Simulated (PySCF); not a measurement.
# Solver options tried on CsI

The same problem is solved with other solver options, one edit a run.

Method: each script names its method and basis; program: PySCF 2.14.0.

4 further runs of the same task are left out: 1 for a known fault of the program, 3 that didn't finish.

## 1. The starting structure

CsI: 2 atoms, charge 0, spin multiplicity 1.

Bond lengths: Cs1–I2 3.759 Å.

## 2. Base script

Input file input.py:

```python
from pyscf import gto, scf, mp

mol = gto.M(
    atom='Cs 0 0 0; I 0 0 3.759',
    basis='def2-svpd',
    ecp={'Cs': 'def2-svpd', 'I': 'def2-svpd'},
    charge=0,
    spin=0,
    verbose=4,
)
mf = scf.UHF(mol)
mf.kernel()
mp.MP2(mf, frozen=4).kernel()
mf.dip_moment()
print('orbital energies (hartree):', [e[max(0, n-3):n+3].round(4) for e, n in zip(mf.mo_energy, mol.nelec)])
```

Command:

```sh
$ OMP_NUM_THREADS=1 python input.py
```

Its log is not repeated here.

In short: E(SCF) = -316.606814 Eh, 11 cycles, E(MP2) − E(SCF) = -0.16564 Eh, μ = 14.81 D (of the SCF density).

The bond length is a typed value, not an optimised one.

## 3. Convergence threshold 1e-05 hartree

Variant 1 changes convergence threshold: default → 1e-05 hartree.

Edit input.py of step 2 so:

```diff
@@ -11,2 +11,3 @@
 mf = scf.UHF(mol)
+mf.conv_tol = 1e-05
 mf.kernel()
```

Command:

```sh
$ OMP_NUM_THREADS=1 python input.py
```

The program printed:

```text
PySCF version 2.14.0

[INPUT] verbose = 4
[INPUT] num. atoms = 2
[INPUT] num. electrons = 34
[INPUT] charge = 0
[INPUT] spin (= nelec alpha-beta = 2S) = 0
[INPUT] symmetry False subgroup None
[INPUT] Mole.unit = angstrom
[INPUT] Symbol           X                Y                Z      unit          X                Y                Z       unit  Magmom
[INPUT]  1 Cs     0.000000000000   0.000000000000   0.000000000000 AA    0.000000000000   0.000000000000   0.000000000000 Bohr   0.0
[INPUT]  2 I      0.000000000000   0.000000000000   3.759000000000 AA    0.000000000000   0.000000000000   7.103480502240 Bohr   0.0

nuclear repulsion = 31.6746135826018
number of shells = 24
number of NR pGTOs = 108
number of NR cGTOs = 62
basis = def2-svpd
ecp = {'Cs': 'def2-svpd', 'I': 'def2-svpd'}

******** <class 'pyscf.scf.uhf.UHF'> ********
method = UHF
initial guess = minao
damping factor = 0
level_shift factor = 0
DIIS = <class 'pyscf.scf.diis.CDIIS'>
diis_start_cycle = 1
diis_space = 8
diis_damp = 0
SCF conv_tol = 1e-05
SCF conv_tol_grad = None
SCF max_cycles = 50
direct_scf = True
direct_scf_tol = 1e-13
number electrons alpha = 17  beta = 17
Set gradient conv threshold to 0.00316228
init E= -280.675491364643
[... the frontier-level lines of each cycle are left out ...]
cycle= 1 E= -315.575749263565  delta_E= -34.9  |g|= 1.58  |ddm|= 5.56
cycle= 2 E= -311.656219829215  delta_E= 3.92  |g|= 1.31  |ddm|= 4.54
cycle= 3 E= -316.280821864146  delta_E= -4.62  |g|= 0.608  |ddm|= 3.28
cycle= 4 E= -316.55206079524  delta_E= -0.271  |g|= 0.219  |ddm|= 0.987
cycle= 5 E= -316.606164139055  delta_E= -0.0541  |g|= 0.0233  |ddm|= 0.537
cycle= 6 E= -316.606766444136  delta_E= -0.000602  |g|= 0.00481  |ddm|= 0.0884
cycle= 7 E= -316.606811377843  delta_E= -4.49e-05  |g|= 0.00101  |ddm|= 0.0171
cycle= 8 E= -316.60681360742  delta_E= -2.23e-06  |g|= 0.000287  |ddm|= 0.00425
Extra cycle  E= -316.606813789417  delta_E= -1.82e-07  |g|= 0.000119  |ddm|= 0.000942
converged SCF energy = -316.606813789417  <S^2> = 3.3542946e-10  2S+1 = 1

******** <class 'pyscf.mp.ump2.UMP2'> ********
nocc = (np.int64(13), np.int64(13)), nmo = (58, 58)
frozen orbitals 4
E(UMP2) = -316.772453995945  E_corr = -0.165640206528401
E(SCS-UMP2) = -316.761783577002  E_corr = -0.1549697875858
E_corr(same-spin) = -0.0505366849018639
E_corr(oppo-spin) = -0.115103521626538
Dipole moment(X, Y, Z, Debye):  0.00000, -0.00000, -14.81276
orbital energies (hartree): [array([-0.2752, -0.2655, -0.2655, -0.0186,  0.0037,  0.0037]), array([-0.2752, -0.2655, -0.2655, -0.0186,  0.0037,  0.0037])]
```

Run time: 1.6 s. Hardware: 1 thread of Arm Neoverse V1, shared host.

Outcome: E(SCF) = -316.606814 Eh (no change), 8 cycles, E(MP2) − E(SCF) = -0.16564 Eh, μ = 14.81 D (of the SCF density).

## 4. Initial guess core

Variant 2 changes initial guess: minao → core.

Edit input.py of step 2 so:

```diff
@@ -11,2 +11,3 @@
 mf = scf.UHF(mol)
+mf.init_guess = 'core'
 mf.kernel()
```

Command:

```sh
$ OMP_NUM_THREADS=1 python input.py
```

The program printed:

```text
PySCF version 2.14.0

[INPUT] verbose = 4
[INPUT] num. atoms = 2
[INPUT] num. electrons = 34
[INPUT] charge = 0
[INPUT] spin (= nelec alpha-beta = 2S) = 0
[INPUT] symmetry False subgroup None
[INPUT] Mole.unit = angstrom
[INPUT] Symbol           X                Y                Z      unit          X                Y                Z       unit  Magmom
[INPUT]  1 Cs     0.000000000000   0.000000000000   0.000000000000 AA    0.000000000000   0.000000000000   0.000000000000 Bohr   0.0
[INPUT]  2 I      0.000000000000   0.000000000000   3.759000000000 AA    0.000000000000   0.000000000000   7.103480502240 Bohr   0.0

nuclear repulsion = 31.6746135826018
number of shells = 24
number of NR pGTOs = 108
number of NR cGTOs = 62
basis = def2-svpd
ecp = {'Cs': 'def2-svpd', 'I': 'def2-svpd'}

******** <class 'pyscf.scf.uhf.UHF'> ********
method = UHF
initial guess = core
damping factor = 0
level_shift factor = 0
DIIS = <class 'pyscf.scf.diis.CDIIS'>
diis_start_cycle = 1
diis_space = 8
diis_damp = 0
SCF conv_tol = 1e-09
SCF conv_tol_grad = None
SCF max_cycles = 50
direct_scf = True
direct_scf_tol = 1e-13
number electrons alpha = 17  beta = 17
Set gradient conv threshold to 3.16228e-05
init E= -280.675491364643
[... the frontier-level lines of each cycle are left out ...]
cycle= 1 E= -315.575749263565  delta_E= -34.9  |g|= 1.58  |ddm|= 5.56
cycle= 2 E= -311.656219829215  delta_E= 3.92  |g|= 1.31  |ddm|= 4.54
cycle= 3 E= -316.280821864146  delta_E= -4.62  |g|= 0.608  |ddm|= 3.28
cycle= 4 E= -316.55206079524  delta_E= -0.271  |g|= 0.219  |ddm|= 0.987
cycle= 5 E= -316.606164139055  delta_E= -0.0541  |g|= 0.0233  |ddm|= 0.537
cycle= 6 E= -316.606766444136  delta_E= -0.000602  |g|= 0.00481  |ddm|= 0.0884
cycle= 7 E= -316.606811377843  delta_E= -4.49e-05  |g|= 0.00101  |ddm|= 0.0171
cycle= 8 E= -316.60681360742  delta_E= -2.23e-06  |g|= 0.000287  |ddm|= 0.00425
cycle= 9 E= -316.606813814059  delta_E= -2.07e-07  |g|= 7.07e-05  |ddm|= 0.00121
cycle= 10 E= -316.606813834211  delta_E= -2.02e-08  |g|= 1.54e-05  |ddm|= 0.000406
cycle= 11 E= -316.60681383508  delta_E= -8.69e-10  |g|= 2.44e-06  |ddm|= 8.95e-05
Extra cycle  E= -316.606813835097  delta_E= -1.66e-11  |g|= 1.08e-06  |ddm|= 8e-06
converged SCF energy = -316.606813835097  <S^2> = 8.4732221e-12  2S+1 = 1

******** <class 'pyscf.mp.ump2.UMP2'> ********
nocc = (np.int64(13), np.int64(13)), nmo = (58, 58)
frozen orbitals 4
E(UMP2) = -316.772456800608  E_corr = -0.165642965510915
E(SCS-UMP2) = -316.761786151456  E_corr = -0.154972316358868
E_corr(same-spin) = -0.0505375872164192
E_corr(oppo-spin) = -0.115105378294496
Dipole moment(X, Y, Z, Debye): -0.00000,  0.00000, -14.81042
orbital energies (hartree): [array([-0.2753, -0.2655, -0.2655, -0.0186,  0.0038,  0.0038]), array([-0.2753, -0.2655, -0.2655, -0.0186,  0.0038,  0.0038])]
```

It took 1.6 s on 1 thread of Arm Neoverse V1, shared host.

This run: E(SCF) = -316.606814 Eh (no change), 11 cycles, E(MP2) − E(SCF) = -0.16564 Eh, μ = 14.81 D (of the SCF density).

## 5. Second-order solver on

Variant 3 changes second-order solver: off → on.

Edit input.py of step 2 so:

```diff
@@ -11,2 +11,3 @@
 mf = scf.UHF(mol)
+mf = mf.newton()
 mf.kernel()
```

Command:

```sh
$ OMP_NUM_THREADS=1 python input.py
```

The program printed:

```text
PySCF version 2.14.0

[INPUT] verbose = 4
[INPUT] num. atoms = 2
[INPUT] num. electrons = 34
[INPUT] charge = 0
[INPUT] spin (= nelec alpha-beta = 2S) = 0
[INPUT] symmetry False subgroup None
[INPUT] Mole.unit = angstrom
[INPUT] Symbol           X                Y                Z      unit          X                Y                Z       unit  Magmom
[INPUT]  1 Cs     0.000000000000   0.000000000000   0.000000000000 AA    0.000000000000   0.000000000000   0.000000000000 Bohr   0.0
[INPUT]  2 I      0.000000000000   0.000000000000   3.759000000000 AA    0.000000000000   0.000000000000   7.103480502240 Bohr   0.0

nuclear repulsion = 31.6746135826018
number of shells = 24
number of NR pGTOs = 108
number of NR cGTOs = 62
basis = def2-svpd
ecp = {'Cs': 'def2-svpd', 'I': 'def2-svpd'}

******** <class 'pyscf.soscf.newton_ah.SecondOrderUHF'> ********
method = SecondOrderUHF
initial guess = minao
damping factor = 0
level_shift factor = 0
DIIS = <class 'pyscf.scf.diis.CDIIS'>
diis_start_cycle = 1
diis_space = 8
diis_damp = 0
SCF conv_tol = 1e-09
SCF conv_tol_grad = None
SCF max_cycles = 50
direct_scf = True
direct_scf_tol = 1e-13
number electrons alpha = 17  beta = 17
******** <class 'pyscf.scf.uhf.UHF'> Newton solver flags ********
SCF tol = 1e-09
conv_tol_grad = None
max. SCF cycles = 50
direct_scf = True
direct_scf_tol = 1e-13
max_cycle_inner = 12
max_stepsize = 0.05
ah_start_tol = 1e+09
ah_level_shift = 0
ah_conv_tol = 1e-12
ah_lindep = 1e-14
ah_start_cycle = 1
ah_max_cycle = 40
ah_grad_trust_region = 2.5
kf_interval = 4
kf_trust_region = 5
canonicalization = True
Set conv_tol_grad to 3.16228e-05
[... the frontier-level lines of each cycle are left out ...]
Initial guess E= -315.575749263565  |g|= 1.58212
macro= 0  E= -316.586081903241  delta_E= -1.01033  |g|= 0.471606  3 KF 16 JK
macro= 1  E= -316.606813830327  delta_E= -0.0207319  |g|= 0.000286578  4 KF 16 JK
macro= 2  E= -316.606813835074  delta_E= -4.74728e-09  |g|= 4.63706e-05  1 KF 5 JK
macro= 3  E= -316.606813835074  delta_E= 0  |g|= 5.48629e-06  1 KF 2 JK
Canonicalize SCF orbitals
macro X = 4  E=-316.606813835074  |g|= 5.48629e-06  total 10 KF 44 JK
converged SCF energy = -316.606813835074  <S^2> = 4.0287773e-12  2S+1 = 1

******** <class 'pyscf.mp.ump2.UMP2'> ********
nocc = (np.int64(13), np.int64(13)), nmo = (58, 58)
frozen orbitals 4
E(UMP2) = -316.772456821727  E_corr = -0.165642986652206
E(SCS-UMP2) = -316.761786167794  E_corr = -0.154972332719048
E_corr(same-spin) = -0.0505375976118448
E_corr(oppo-spin) = -0.115105389040361
Dipole moment(X, Y, Z, Debye): -0.00000,  0.00000, -14.81037
orbital energies (hartree): [array([-0.2753, -0.2655, -0.2655, -0.0186,  0.0038,  0.0038]), array([-0.2753, -0.2655, -0.2655, -0.0186,  0.0038,  0.0038])]
```

It took 2.2 s on 1 thread of Arm Neoverse V1, shared host.

Outcome: E(SCF) = -316.606814 Eh (no change), 4 macro-iterations, E(MP2) − E(SCF) = -0.16564 Eh, μ = 14.81 D (of the SCF density).

## 6. Smearing width 0.05 hartree

Variant 4 changes smearing width: none → 0.05 hartree; step after the SCF: mp2 → none.

Edit input.py of step 2 so:

```diff
@@ -1,2 +1,2 @@
-from pyscf import gto, scf, mp
+from pyscf import gto, scf
 
@@ -11,4 +11,4 @@
 mf = scf.UHF(mol)
+mf = scf.addons.smearing_(mf, sigma=0.05, method='fermi')
 mf.kernel()
-mp.MP2(mf, frozen=4).kernel()
 mf.dip_moment()
```

Command:

```sh
$ OMP_NUM_THREADS=1 python input.py
```

The program printed:

```text
PySCF version 2.14.0

[INPUT] verbose = 4
[INPUT] num. atoms = 2
[INPUT] num. electrons = 34
[INPUT] charge = 0
[INPUT] spin (= nelec alpha-beta = 2S) = 0
[INPUT] symmetry False subgroup None
[INPUT] Mole.unit = angstrom
[INPUT] Symbol           X                Y                Z      unit          X                Y                Z       unit  Magmom
[INPUT]  1 Cs     0.000000000000   0.000000000000   0.000000000000 AA    0.000000000000   0.000000000000   0.000000000000 Bohr   0.0
[INPUT]  2 I      0.000000000000   0.000000000000   3.759000000000 AA    0.000000000000   0.000000000000   7.103480502240 Bohr   0.0

nuclear repulsion = 31.6746135826018
number of shells = 24
number of NR pGTOs = 108
number of NR cGTOs = 62
basis = def2-svpd
ecp = {'Cs': 'def2-svpd', 'I': 'def2-svpd'}

******** <class 'pyscf.scf.smearing.SmearingUHF'> ********
method = SmearingUHF
initial guess = minao
damping factor = 0
level_shift factor = 0
DIIS = <class 'pyscf.scf.diis.CDIIS'>
diis_start_cycle = 1
diis_space = 8
diis_damp = 0
SCF conv_tol = 1e-09
SCF conv_tol_grad = None
SCF max_cycles = 50
direct_scf = True
direct_scf_tol = 1e-13
number electrons alpha = 17  beta = 17
Set gradient conv threshold to 3.16228e-05
init E= -280.675491364643
    sigma = 0.05  Optimized mu = -0.787347686871  entropy = 0.126687683041
    Total E(T) = -315.56651378941  Free energy = -315.572848173562  E0 = -315.569680981486
cycle= 1 E= -315.56651378941  delta_E= -34.9  |g|= 2.78  |ddm|= 5.56
    sigma = 0.05  Optimized mu = -0.0490178923987  entropy = 14.938042778
    Total E(T) = -312.857689103717  Free energy = -313.60459124262  E0 = -313.231140173169
cycle= 2 E= -312.857689103717  delta_E= 2.71  |g|= 2.64  |ddm|= 5.54
    sigma = 0.05  Optimized mu = -0.476606399905  entropy = 0.459958889224
    Total E(T) = -316.297438793104  Free energy = -316.320436737565  E0 = -316.308937765335
cycle= 3 E= -316.297438793104  delta_E= -3.44  |g|= 1.77  |ddm|=  4.6
    sigma = 0.05  Optimized mu = -0.265638483499  entropy = 1.47955825953
    Total E(T) = -316.505333917696  Free energy = -316.579311830672  E0 = -316.542322874184
cycle= 4 E= -316.505333917696  delta_E= -0.208  |g|= 0.585  |ddm|= 0.808
    sigma = 0.05  Optimized mu = -0.171692725839  entropy = 4.17111741598
    Total E(T) = -316.444145350458  Free energy = -316.652701221257  E0 = -316.548423285857
cycle= 5 E= -316.444145350458  delta_E= 0.0612  |g|= 0.0981  |ddm|= 0.601
    sigma = 0.05  Optimized mu = -0.190349438174  entropy = 3.32436201538
    Total E(T) = -316.489320776057  Free energy = -316.655538876826  E0 = -316.572429826442
cycle= 6 E= -316.489320776057  delta_E= -0.0452  |g|= 0.0363  |ddm|= 0.136
    sigma = 0.05  Optimized mu = -0.186325077479  entropy = 3.46203930772
    Total E(T) = -316.482886249149  Free energy = -316.655988214536  E0 = -316.569437231842
cycle= 7 E= -316.482886249149  delta_E= 0.00643  |g|= 0.00648  |ddm|= 0.0337
    sigma = 0.05  Optimized mu = -0.185545329561  entropy = 3.49573209522
    Total E(T) = -316.481215943039  Free energy = -316.6560025478  E0 = -316.56860924542
cycle= 8 E= -316.481215943039  delta_E= 0.00167  |g|= 0.000695  |ddm|= 0.00712
    sigma = 0.05  Optimized mu = -0.185540952544  entropy = 3.49482201368
    Total E(T) = -316.481261553275  Free energy = -316.656002653959  E0 = -316.568632103617
cycle= 9 E= -316.481261553275  delta_E= -4.56e-05  |g|= 0.000186  |ddm|= 0.000783
    sigma = 0.05  Optimized mu = -0.185552555097  entropy = 3.49402241014
    Total E(T) = -316.481301547687  Free energy = -316.656002668194  E0 = -316.56865210794
cycle= 10 E= -316.481301547687  delta_E= -4e-05  |g|= 4.71e-05  |ddm|= 0.000281
    sigma = 0.05  Optimized mu = -0.185560595551  entropy = 3.49376308589
    Total E(T) = -316.481314514848  Free energy = -316.656002669143  E0 = -316.568658591995
cycle= 11 E= -316.481314514848  delta_E= -1.3e-05  |g|= 5.99e-06  |ddm|= 6.64e-05
    sigma = 0.05  Optimized mu = -0.185559519455  entropy = 3.49379433462
    Total E(T) = -316.481312952428  Free energy = -316.656002669158  E0 = -316.568657810793
cycle= 12 E= -316.481312952428  delta_E= 1.56e-06  |g|= 6.52e-07  |ddm|= 7.62e-06
    sigma = 0.05  Optimized mu = -0.185559544537  entropy = 3.49379706289
    Total E(T) = -316.481312816014  Free energy = -316.656002669158  E0 = -316.568657742586
cycle= 13 E= -316.481312816014  delta_E= 1.36e-07  |g|= 3.25e-07  |ddm|= 1.54e-06
    sigma = 0.05  Optimized mu = -0.185559565593  entropy = 3.49379544102
    Total E(T) = -316.481312897108  Free energy = -316.656002669159  E0 = -316.568657783133
cycle= 14 E= -316.481312897108  delta_E= -8.11e-08  |g|= 1.11e-07  |ddm|= 9.98e-07
    sigma = 0.05  Optimized mu = -0.185559561143  entropy = 3.49379557468
    Total E(T) = -316.481312890425  Free energy = -316.656002669159  E0 = -316.568657779792
cycle= 15 E= -316.481312890425  delta_E= 6.68e-09  |g|= 7.18e-08  |ddm|= 3.11e-07
    sigma = 0.05  Optimized mu = -0.185559560294  entropy = 3.49379563847
    Total E(T) = -316.481312887236  Free energy = -316.656002669159  E0 = -316.568657778197
cycle= 16 E= -316.481312887236  delta_E= 3.19e-09  |g|= 5.3e-08  |ddm|= 1.5e-07
    sigma = 0.05  Optimized mu = -0.185559557178  entropy = 3.49379593298
    Total E(T) = -316.48131287251  Free energy = -316.656002669159  E0 = -316.568657770835
cycle= 17 E= -316.48131287251  delta_E= 1.47e-08  |g|= 4.7e-08  |ddm|= 2.03e-07
    sigma = 0.05  Optimized mu = -0.18555955788  entropy = 3.49379589694
    Total E(T) = -316.481312874312  Free energy = -316.656002669159  E0 = -316.568657771736
cycle= 18 E= -316.481312874312  delta_E= -1.8e-09  |g|= 3.6e-08  |ddm|= 5.56e-08
    sigma = 0.05  Optimized mu = -0.18555955747  entropy = 3.49379592476
    Total E(T) = -316.481312872921  Free energy = -316.656002669159  E0 = -316.56865777104
cycle= 19 E= -316.481312872921  delta_E= 1.39e-09  |g|= 3.65e-08  |ddm|= 3.5e-08
    sigma = 0.05  Optimized mu = -0.185559556542  entropy = 3.49379594334
    Total E(T) = -316.481312871992  Free energy = -316.656002669159  E0 = -316.568657770576
cycle= 20 E= -316.481312871992  delta_E= 9.29e-10  |g|= 3.76e-08  |ddm|= 7.94e-09
    sigma = 0.05  Optimized mu = -0.185559563865  entropy = 3.49379556824
    Total E(T) = -316.481312890747  Free energy = -316.656002669159  E0 = -316.568657779953
Extra cycle  E= -316.481312890747  delta_E= -1.88e-08  |g|= 3.52e-08  |ddm|= 7.97e-08
converged SCF energy = -316.481312890747  <S^2> = -1.1368684e-13  2S+1 = 1
Dipole moment(X, Y, Z, Debye):  0.00000,  0.00000, -8.02388
orbital energies (hartree): [array([-0.3273, -0.3142, -0.3142, -0.0221,  0.0015,  0.0015]), array([-0.3273, -0.3142, -0.3142, -0.0221,  0.0015,  0.0015])]
```

Wall time 1.6 s (1 thread of Arm Neoverse V1, shared host).

Result: E(SCF) = -316.481313 Eh (+3.4151 eV from the base), μ = 8.02 D.

The energy is that at the smeared occupations, without the entropy term.

## 7. All runs together

```
                                run  E(SCF) (hartree)  from base (eV)   cycles  gap (eV)  SCF dipole (D)                           after the SCF
                               base       -316.606814               0       11      6.72           14.81  MP2 correlation -4.507 eV, core frozen
convergence threshold 1e-05 hartree       -316.606814          0.0000        8      6.72           14.81  MP2 correlation -4.507 eV, core frozen
                 initial guess core       -316.606814          0.0000       11      6.72           14.81  MP2 correlation -4.507 eV, core frozen
             second-order solver on       -316.606814          0.0000  4 macro      6.72           14.81  MP2 correlation -4.507 eV, core frozen
        smearing width 0.05 hartree       -316.481313         +3.4151       20       n/a            8.02                                     n/a
```

Wall time on 1 thread of Arm Neoverse V1, shared host, start-up included: base 1.7 s; convergence threshold 1e-05 hartree 1.6 s; initial guess core 1.6 s; second-order solver on 2.2 s; smearing width 0.05 hartree 1.6 s.

Distance from each run's final energy (log10 hartree) by cycle:

```csv
run,cycle 1,cycle 2,cycle 3,cycle 5,cycle 8,cycle 12
base,0.0,0.7,-0.5,-3.2,-6.6,done
convergence threshold 1e-05 hartree,0.0,0.7,-0.5,-3.2,-6.7,done
initial guess core,0.0,0.7,-0.5,-3.2,-6.6,done
second-order solver on,-1.7,-8.3,< -11,done,done,done
smearing width 0.05 hartree,0.0,0.6,-0.7,-1.4,-4.0,-7.2
```

No change of the SCF energy comes from convergence threshold 1e-05 hartree or initial guess core or second-order solver on. PySCF falls back to minao for a guess that it doesn't know or can't read, so that run repeats the base.
